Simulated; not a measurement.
**NbAs: from a guess to a relaxed structure**

Where does this trial cell of NbAs go when cell and atoms are let free?

Program: an electronic-structure code. Level of theory: DFT PBE, scalar-relativistic, plane waves, PAW. These are calculated values, not measurements.

## 1. Starting point

Symmetry: P4/mmm, No. 123, tetragonal system. The conventional cell has a = 4.338 Å, b = 4.338 Å, c = 14.000 Å, α = 90.00°, β = 90.00°, γ = 90.00°. Nb (site symmetry 4/mmm) has 4 As at 3.07 Å as nearest neighbours. As (site symmetry 4/mmm) has 4 Nb at 3.07 Å as nearest neighbours.

As a file:

```cif
data_structure
_symmetry_space_group_name_H-M 'P 1'
_symmetry_Int_Tables_number 1
_cell_length_a 4.3380
_cell_length_b 4.3380
_cell_length_c 14.0000
_cell_angle_alpha 90.000
_cell_angle_beta 90.000
_cell_angle_gamma 90.000
_cell_volume 263.46
loop_
_atom_site_label
_atom_site_type_symbol
_atom_site_fract_x
_atom_site_fract_y
_atom_site_fract_z
_atom_site_occupancy
Nb1 Nb 0.00000 0.00000 0.50000 1
As1 As 0.50000 0.50000 0.50000 1
```

Recipe of the guess: random sheet by layer group and Wyckoff sites. The dimensions are guesses.

It is a sheet, periodic along a and b, with vacuum along c; volumes and pressures of the box carry no meaning, and space groups named for it are those of the box.

## 2. The guess as it stands, on a coarse mesh

Input file input.yaml:

```yaml
crystal:
  lattice:
    - [4.338013, 0.0, 0.0]
    - [0.0, 4.338013, 0.0]
    - [0.0, 0.0, 14.0]
  atoms:
    - { symbol: Nb, position: [0.0, 0.0, 0.5] }
    - { symbol: As, position: [0.5, 0.5, 0.5] }
  periodic: [true, true, false]
basis:
  ecutwfc: 420
kpoints:
  mp_grid: { grid: [4, 4, 1] }
hamiltonian:
  xc: pbe
scf:
  occupations: { method: gaussian, width: 0.1 }
  lower_state_search: "off"
output:
  forces: true
  stress: true
  eigenvalues: true
```

Command:

```bash
> dft run input.yaml --threads 1 --pin off --max-ram 2048MiB --backend cpu --events-out ev --progress --plain --runs-dir out
```

Standard output, cut to the lines that bear on the results:

```text
[...]
SCF converged after 9 iterations
Free energy (F): -9404.005417 eV
[...]
E sigma→0 (E₀):  -9403.967633 eV
Entropy (-TS):   -0.075567 eV (-37.784 meV/atom)
Fermi energy:    -4.521126 eV
[...]
--- Forces (eV/Å), atoms counted from 1 ---
  atom   1  Nb    -0.00000000     0.00000000     0.00000000
  atom   2  As     0.00000000     0.00000000     0.00000000
[...]
--- 2D stress c σ (N/m, compression-positive) ---
       -9.671221       0.000000       0.000000
        0.000000      -9.671221       0.000000
        0.000000       0.000000       0.000000
  P = ½ c Tr σ = -9.6712 N/m
--- Band table (eV; the first three rows and the last of 6) ---
  k-point 0: bands = ["-60.5560", "-39.6821", "-39.6614", "-39.6614", "-39.6144", "-39.6083", "-36.5776", "-36.5342", "-36.5342", "-14.4870", "-5.6316", "-5.3428", "-4.8331", "-4.8331", "-4.6249", "-4.5456", "-4.3336", "-4.3336", "-3.1570", "-0.6376 (-0.6404°)", "-0.3226", "0.5301"]
[...]
  ° read free of the cell's end (the report's vacuum.weakly_bound_levels)
```

Run time: 4.2 s. Hardware: 1 thread of Arm Neoverse V2, shared host; peak memory 0.51 GiB.

Read-out: largest force 0.00 eV/Å, gap on this mesh none (metal). A guess like this is first relaxed loosely on the coarse mesh.

(Part 1 of 4 ends here.)
